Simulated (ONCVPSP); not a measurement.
**Pseudopotential generation for Ni: ONCV, PBE**

Task: generate the file, and judge it by its errors in other configurations, its logarithmic derivatives, its ghosts and its cutoff.

The numbers are computed with ONCVPSP 4.0.1.1 (patched build) (PBE, scalar-relativistic, spin-unpolarised reference atom).

### 1 The design

The settings as typed:

```
element                 : nickel (Ni, Z = 28)
type                    : optimised norm-conserving Vanderbilt (ONCV)
frozen core             : [Ne]
valence charge          : 18
reference configuration : 3s2 3p6 3d8 4s2
partial waves           : 3s+4s: rc 1.25 bohr, ncon 4, nbas 7, qcut 10.8 1/bohr, 2 projectors; 3p: rc 1.15 bohr, ncon 5, nbas 8, qcut 11.4 1/bohr, 2 projectors, debl 1.5 Ha; 3d: rc 0.95 bohr, ncon 3, nbas 8, qcut 13.3 1/bohr, 2 projectors, debl 3.1 Ha
local potential         : polynomial inside 0.65 bohr (lpopt 5, dvloc0 0 Ha)
core correction         : Teter function fitted to the true core (icmod 2), fcfact 0.4
```

The outer shells as boxes (Hund's rule for the drawing; the calculation is spin-unpolarised):

```
[Ne] core
3s [↑↓]
3p [↑↓][↑↓][↑↓]
3d [↑↓][↑↓][↑↓][↑ ][↑ ]
4s [↑↓]
```

The nodes and maxima of the atom's own shells, from an earlier all-electron run, set the scale for the radii.

All-electron outer shells of the reference configuration (PBE, scalar-relativistic, ld1.x):

| shell | level (eV) | outermost node (bohr) | outermost maximum (bohr) |
| --- | --- | --- | --- |
| 2p | -844.68 | – | 0.16 |
| 3s | -111.06 | 0.30 | 0.64 |
| 3p | -71.39 | 0.27 | 0.65 |
| 3d | -8.87 | – | 0.63 |
| 4s | -5.64 | 0.92 | 2.24 |
| 4p | -1.22 | 1.00 | 3.17 |

### 2 Generating the potential

Ni.dat reads:

```
# ATOM AND REFERENCE CONFIGURATION
# atsym  z   nc   nv     iexc    psfile
  Ni 28.00    3    4        4      upf
#
#   n    l    f
    1    0    2.00
    2    0    2.00
    2    1    6.00
    3    0    2.00
    3    1    6.00
    3    2    8.00
    4    0    2.00
#
# PSEUDOPOTENTIAL AND OPTIMIZATION
# lmax
    2
#
#   l,   rc,      ep,       ncon, nbas, qcut
    0    1.25    0.00    4    7   10.80
    1    1.15    0.00    5    8   11.40
    2    0.95    0.00    3    8   13.30
#
# LOCAL POTENTIAL
# lloc, lpopt,  rc(5),   dvloc0
    4    5    0.65    0.00
#
# VANDERBILT-KLEINMAN-BYLANDER PROJECTORs
# l, nproj, debl
    0    2    2.80
    1    2    1.50
    2    2    3.10
#
# MODEL CORE CHARGE
# icmod, fcfact, rcfact
    2    0.40    1.15
#
# LOG DERIVATIVE ANALYSIS
# epsh1, epsh2, depsh
   -6.00    5.00    0.04
#
# OUTPUT GRID
# rlmax, drl
    6.00    0.01
#
# TEST CONFIGURATIONS
# ncnf
    4
# nvcnf
#   n    l    f
    4
    3    0    2.00
    3    1    6.00
    3    2    8.00
    4    0    1.00
#
    4
    3    0    2.00
    3    1    6.00
    3    2    8.00
    4    0    0.00
#
    4
    3    0    2.00
    3    1    6.00
    3    2    7.00
    4    0    0.00
#
    4
    3    0    2.00
    3    1    6.00
    3    2    9.00
    4    0    0.00
#
```

Launch:

```console
oncvpsp.x < Ni.dat > Ni.out
```

Output in Ni.out (without the consistency checks and plot data):

```text
ONCVPSP  (Optimized Norm-Conservinng Vanderbilt PSeudopotential)
scalar-relativistic version 4.0.1.1, modified

#   n    l    f        energy (Ha)
    1    0    2.00    -3.0179302E+02
    2    0    2.00    -3.6081658E+01
    2    1    6.00    -3.1041524E+01
    3    0    2.00    -4.0813551E+00
    3    1    6.00    -2.6234603E+00
    3    2    8.00    -3.2611809E-01
    4    0    2.00    -2.0737762E-01

Reference configufation results
  iterations    31
  all-electron total energy (Ha)   -1.52053716D+03

Begin loop to  construct optimized pseudo wave functions
and semi-local pseudopoentials for all angular momenta

Calculating optimized projector #   1

 for l=   0

    Fraction of norm inside rc  0.948828
    Optimizing pswf for qcut=  10.79 a_B^-1,  ecut=  58.18 Ha
    Residual kinetic energy error=  3.97D-07 Ha

    Energy error per electron        Cutoff
         Ha          eV             Ha
         0.01000     0.27211       26.32
         0.00100     0.02721       36.93
         0.00010     0.00272       44.59
         0.00001     0.00027       50.20

Calculating optimized projector #   2

 for l=   0

    Fraction of norm inside rc  0.039054
    Optimizing pswf for qcut=  10.79 a_B^-1,  ecut=  58.18 Ha
    Residual kinetic energy error=  4.29D-07 Ha

    Energy error per electron        Cutoff
         Ha          eV             Ha
         0.01000     0.27211        9.31
         0.00100     0.02721       31.31
         0.00010     0.00272       41.86
         0.00001     0.00027       49.66

WARNING wellstate: negative energy specified for n= 4 l=  1
WARNING scattering state with energy  0.25000000
WARNING will be used for the first projector

   Wellstate for l =  1  n =  4
     eigenvalue =   0.2500
     asymptotic potential =   0.7500
     half-point radius =  3.1439

Calculating optimized projector #   1

 for l=   1

    Fraction of norm inside rc  0.880902
    Optimizing pswf for qcut=  11.41 a_B^-1,  ecut=  65.05 Ha
    Residual kinetic energy error=  2.95D-06 Ha

    Energy error per electron        Cutoff
         Ha          eV             Ha
         0.01000     0.27211       32.38
         0.00100     0.02721       40.56
         0.00010     0.00272       47.72
         0.00001     0.00027       53.84

Calculating optimized projector #   2

 for l=   1

    Fraction of norm inside rc  0.045093
    Optimizing pswf for qcut=  11.41 a_B^-1,  ecut=  65.05 Ha
    Residual kinetic energy error=  9.96D-07 Ha

    Energy error per electron        Cutoff
         Ha          eV             Ha
         0.01000     0.27211       24.36
         0.00100     0.02721       33.94
         0.00010     0.00272       41.74
         0.00001     0.00027       48.40

   Wellstate for l =  2  n =  5
     eigenvalue =   2.7739
     asymptotic potential =   3.2739
     half-point radius =  2.9288

Calculating optimized projector #   1

 for l=   2

    Fraction of norm inside rc  0.570596
    Optimizing pswf for qcut=  13.29 a_B^-1,  ecut=  88.26 Ha
    Residual kinetic energy error=  1.56D-04 Ha

    Energy error per electron        Cutoff
         Ha          eV             Ha
         0.01000     0.27211       67.54
         0.00100     0.02721       78.80
         0.00010     0.00272      107.33
         0.00001     0.00027      376.29

Calculating optimized projector #   2

 for l=   2

    Fraction of norm inside rc  0.058869
    Optimizing pswf for qcut=  13.29 a_B^-1,  ecut=  88.26 Ha
    Residual kinetic energy error=  1.41D-04 Ha

    Energy error per electron        Cutoff
         Ha          eV             Ha
         0.01000     0.27211       63.55
         0.00100     0.02721       77.94
         0.00010     0.00272       90.65
         0.00001     0.00027      223.44

Construct Vanderbilt / Kleinmman-Bylander projectors

B matrix Hermiticity error, ll=   0
   1   2    4.1410E-04

  Orthonormal projector coefficients  2.3449E+01  3.2269E+00

B matrix Hermiticity error, ll=   1
   1   2    3.4472E-04

  Orthonormal projector coefficients  1.2809E+01  1.7576E+00

B matrix Hermiticity error, ll=   2
   1   2   -3.5782E-04

  Orthonormal projector coefficients -8.7460E+00 -3.7646E+00

Model core correction analysis
  based on d2Exc/dn_idn_j

d2excae - all-electron derivatives

   -4.366262D-02   -4.047965D-02   -2.932659D-02   -1.880464D-03
   -4.047985D-02   -3.883720D-02   -2.894607D-02   -2.235711D-03
   -2.932700D-02   -2.894630D-02   -2.657990D-02   -6.554948D-03
   -1.880311D-03   -2.235406D-03   -6.553522D-03   -3.205955D-02

d2excps - pseudofunction derivatives with no core correction

   -4.952591D-02   -4.140533D-02   -3.170905D-02   -2.365491D-03
   -4.140645D-02   -3.966066D-02   -3.192615D-02   -2.305524D-03
   -3.170977D-02   -3.192633D-02   -2.840447D-02   -6.626961D-03
   -2.365322D-03   -2.305218D-03   -6.625537D-03   -3.209336D-02

rms 2nd derivative error    2.087279E-03

amplitude prefactor, scale prefactor
    9.9285    1.2037

d2excps - pseudofunction derivatives with core correction

   -3.949760D-02   -3.836931D-02   -3.074660D-02   -1.732253D-03
   -3.836929D-02   -3.825757D-02   -3.139838D-02   -2.106138D-03
   -3.074676D-02   -3.139855D-02   -2.820400D-02   -6.557758D-03
   -1.732082D-03   -2.105826D-03   -6.556334D-03   -3.205384D-02

rms 2nd derivative error    1.683860E-03

Pseudoatom total energy -169.640356

Diagnostic tests using Vanderbilt-Kleinman-Bylander pseudopotentials
  1 or more projectors used as specified by nproj input data

   l    rcore       rmatch      e in        delta e   norm test  slope test

   0   1.2503915   1.2883561  -4.0813551   0.0000060   1.0002161   1.0002000
   0   1.2503915   1.2883561  -0.2073776   0.0000059   1.0000473   1.0000383

   1   1.1568373   1.1919613  -2.6234603   0.0000001   1.0001818   1.0001996
   1   1.1568373   1.1919613   0.2500000   0.0000506   1.0003861   1.0003861

   2   0.9552936   0.9842984  -0.3261181  -0.0001494   1.0000797   0.9998395
   2   0.9552936   0.9842984   2.7738819  -0.0000040   1.0004333   1.0004333

 Testing for bound ghosts
   n   l    E NL Schr. Eq   E Basis Diag.   E Cutoff

   1   0       -4.081349       -4.081341    121.60
   2   0       -0.207372       -0.047107    121.60

   2   1       -2.623460       -2.623403    226.81

   3   2       -0.326267       -0.299808    377.02

 Testing for highly-localized positive-energy ghosts
       l    <radius>/rc     E Basis Diag.   E Cutoff

       0        0.861689       14.489654    121.60  WARNING - GHOST(+)

Test configuration 0

   n   l     f        eae           eps        diff
   1   0  2.0000 -301.79302479
   2   0  2.0000  -36.08165790
   2   1  6.0000  -31.04152425
   3   0  2.0000   -4.08135507   -4.08134908    5.98D-06
   3   1  6.0000   -2.62346029   -2.62346020    9.07D-08
   3   2  8.0000   -0.32611809   -0.32626749   -1.49D-04
   4   0  2.0000   -0.20737762   -0.20737174    5.88D-06

    Total energies and differences
      AE_ref= -1.52053716D+03  AE_tst= -1.52053716D+03  dif=  0.00D+00
      PS_ref= -1.69640356D+02  PS_tst= -1.69640356D+02  dif=  9.66D-13
      PSP excitation error= -9.66D-13

Test configuration 1

   n   l     f        eae           eps        diff
   1   0  2.0000 -302.12970706
   2   0  2.0000  -36.41105929
   2   1  6.0000  -31.37153017
   3   0  2.0000   -4.41610021   -4.41601541    8.48D-05
   3   1  6.0000   -2.95872329   -2.95861155    1.12D-04
   3   2  8.0000   -0.65871516   -0.65898514   -2.70D-04
   4   0  1.0000   -0.48450941   -0.48446813    4.13D-05

    Total energies and differences
      AE_ref= -1.52053716D+03  AE_tst= -1.52019455D+03  dif=  3.43D-01
      PS_ref= -1.69640356D+02  PS_tst= -1.69297730D+02  dif=  3.43D-01
      PSP excitation error= -1.49D-05

Test configuration 2

   n   l     f        eae           eps        diff
   1   0  2.0000 -302.52322818
   2   0  2.0000  -36.79354193
   2   1  6.0000  -31.75492161
   3   0  2.0000   -4.80484065   -4.80477714    6.35D-05
   3   1  6.0000   -3.34774717   -3.34753215    2.15D-04
   3   2  8.0000   -1.04241554   -1.04288880   -4.73D-04

    Total energies and differences
      AE_ref= -1.52053716D+03  AE_tst= -1.51955692D+03  dif=  9.80D-01
      PS_ref= -1.69640356D+02  PS_tst= -1.68660107D+02  dif=  9.80D-01
      PSP excitation error= -7.15D-06

Test configuration 3

   n   l     f        eae           eps        diff
   1   0  2.0000 -303.27509033
   2   0  2.0000  -37.56643301
   2   1  6.0000  -32.52586860
   3   0  2.0000   -5.53382286   -5.53579479   -1.97D-03
   3   1  6.0000   -4.06840434   -4.06911706   -7.13D-04
   3   2  7.0000   -1.72953876   -1.72945396    8.48D-05

    Total energies and differences
      AE_ref= -1.52053716D+03  AE_tst= -1.51818005D+03  dif=  2.36D+00
      PS_ref= -1.69640356D+02  PS_tst= -1.67282837D+02  dif=  2.36D+00
      PSP excitation error= -4.05D-04

Test configuration 4

   n   l     f        eae           eps        diff
   1   0  2.0000 -301.91711306
   2   0  2.0000  -36.17463299
   2   1  6.0000  -31.13742588
   3   0  2.0000   -4.20150308   -4.20051717    9.86D-04
   3   1  6.0000   -2.74970518   -2.74870617    9.99D-04
   3   2  9.0000   -0.47638635   -0.47652300   -1.37D-04

    Total energies and differences
      AE_ref= -1.52053716D+03  AE_tst= -1.52030496D+03  dif=  2.32D-01
      PS_ref= -1.69640356D+02  PS_tst= -1.69408509D+02  dif=  2.32D-01
      PSP excitation error=  3.57D-04
```

Wall time 5.3 s (1 thread of Neoverse-N1, shared host).

The projector energies used in the p channel were -2.623, 0.250 Ha; the program set a typed value aside.

Partial waves on a coarse radial grid (AE all-electron, PS pseudo):

```
r (bohr)    3p AE   3p PS
   0.062  -0.3990  0.0314
   0.125  -0.6412  0.1236
   0.188  -0.4909  0.2652
   0.250  -0.1381  0.4364
   0.312   0.2585  0.6204
   0.375   0.6154  0.8010
   0.438   0.8894  0.9584
   0.500   1.0717  1.0787
   0.562   1.1770  1.1588
   0.625   1.2197  1.1980
   0.688   1.2139  1.1980
   0.750   1.1749  1.1661
   0.812   1.1143  1.1106
   0.875   1.0394  1.0383
   0.938   0.9577  0.9574
   1.000   0.8753  0.8751
   1.062   0.7940  0.7939
   1.125   0.7148  0.7146
   1.188   0.6402  0.6401
   1.250   0.5720  0.5719
   1.312   0.5094  0.5093
   1.375   0.4515  0.4514
   1.438   0.3992  0.3991
   1.500   0.3529  0.3529
   1.562   0.3115  0.3114
   1.625   0.2739  0.2738
```

Densities times 4π (e/bohr³); a dash where the program caps the true core:

```
r (bohr)  pseudo valence  true core  model core
   0.062           15.36          –       609.2
   0.188           29.98          –       364.1
   0.312           55.37      165.6       125.1
   0.438           70.61      20.47       20.22
   0.562           62.47      2.407      0.9756
   0.688           42.76     0.2648    0.004381
   0.812           25.85    0.02984     0.00457
   0.938           14.98   0.003272   0.0004519
   1.062           8.772  0.0003777   0.0001105
   1.188           5.166  4.247e-05    6.23e-05
   1.312            3.17  4.976e-06   2.256e-06
   1.438           2.019  5.633e-07           0
   1.562           1.358      1e-07           0
```

### 3 Transferability, from the output's test configurations

Excitation and ionisation energies from 3s2 3p6 3d8 4s2, with the error of the potential.

```tsv
valence configuration	charge	ΔE all-electron (eV)	error AE − PS (meV)
3s2 3p6 3d8 4s1	+1	9.323	-0.4
3s2 3p6 3d8 4s0	+2	26.674	-0.2
3s2 3p6 3d7 4s0	+3	64.140	-11
3s2 3p6 3d9 4s0	+1	6.319	+9.7
```

### 4 Does it scatter like the atom?

Taken from the files of the generation run. The phase is arctan(r·R′/R) of the radial function R, unwrapped, with energies in Ha. A pole is an energy at which the radial function vanishes at the test radius. The pseudo phase is shifted by a multiple of π to meet the all-electron one at the reference energy. Levels narrower than the energy grid can be missing from the poles. The last column is the largest difference on the grid between −0.5 and +0.5 Ha.

| channel | radius (bohr) | reference (Ha) | poles AE | poles PS | window around the reference with phases within 0.05 rad (Ha) | largest difference near zero (rad) |
| --- | --- | --- | --- | --- | --- | --- |
| s | 1.27 | -0.21 | -3.44 | -3.44 | the whole range | 0.000 |
| p | 1.17 | -2.62 | -1.43 | -1.43 | the whole range | 0.000 |
| d | 0.97 | -0.33 | 2.36 | 2.36 | the whole range | 0.000 |

Phases (rad) along the scan:

```
E (Ha)    d AE    d PS    p AE    p PS
 -5.96   1.099   1.099   1.076   1.076
 -5.40   1.056   1.056   0.982   0.982
 -4.84   1.000   1.000   0.819   0.819
 -4.28   0.925   0.925   0.493   0.493
 -3.72   0.822   0.822  -0.177  -0.177
 -3.16   0.671   0.671  -0.896  -0.896
 -2.60   0.443   0.443  -1.266  -1.266
 -2.04   0.102   0.101  -1.452  -1.452
 -1.48  -0.332  -0.332  -1.563  -1.563
 -0.92  -0.734  -0.734  -1.643  -1.643
 -0.36  -1.023  -1.023  -1.709  -1.709
  0.20  -1.214  -1.214  -1.770  -1.770
  0.76  -1.346  -1.346  -1.832  -1.832
  1.32  -1.442  -1.442  -1.902  -1.902
  1.88  -1.517  -1.517  -1.988  -1.988
  2.44  -1.579  -1.579  -2.103  -2.103
  3.00  -1.634  -1.634  -2.269  -2.270
  3.56  -1.685  -1.685  -2.525  -2.525
  4.12  -1.736  -1.736  -2.909  -2.911
  4.68  -1.789  -1.789  -3.378  -3.380
```

### 5 Convergence and ghost test

From the same output: the cutoffs (Ha) at which the residual kinetic energy of the hardest occupied pseudo-wave falls to 1 and 0.1 mHa per electron are 79 Ha and 107 Ha.

The program's own ghost test: no bound ghost flagged; GHOST(+) flagged for s at 394.3 eV.

Cutoff (Ha) at which the first wave of each channel reaches a given error (Ha per electron):

```
  error     s     p      d
1.0e-02  26.3  32.4   67.5
3.2e-03  32.2  36.8   73.3
1.0e-03  36.9  40.6   78.8
3.2e-04  41.1  44.4   84.2
1.0e-04  44.6  47.7  107.3
3.2e-05  47.6  50.9  271.9
1.0e-05  50.2  53.8  376.3
```

### 6 Results

| quantity | value |
| --- | --- |
| cutoffs for 1 and 0.1 mHa per electron, occupied waves | 79 Ha and 107 Ha |
| bound ghosts | none found |
| GHOST(+) flags | s at 394 eV |
| largest test error (AE − PS) | -11 meV, for 3s2 3p6 3d7 4s0 |
| largest phase difference near zero energy, channels read | 0.000 rad |
| rms error of d²Exc/dn², without and with the model core | 2.09 and 1.68 mHa |
| projector energies reset by the program | p: -2.623, 0.250 Ha |

By total energies transferability is good: the largest error is 11 meV on 64.1 eV, for 3s2 3p6 3d7 4s0. By its cutoff, 79 Ha for the looser tolerance, it is very hard. At the looser tolerance the 3d wave is the slowest; 3p needs 41 Ha. It is free of bound ghosts as far as tested. Near zero energy the phases of the channels with partial waves agree within 0.001 rad. The program also flags highly localised states, GHOST(+) (s).
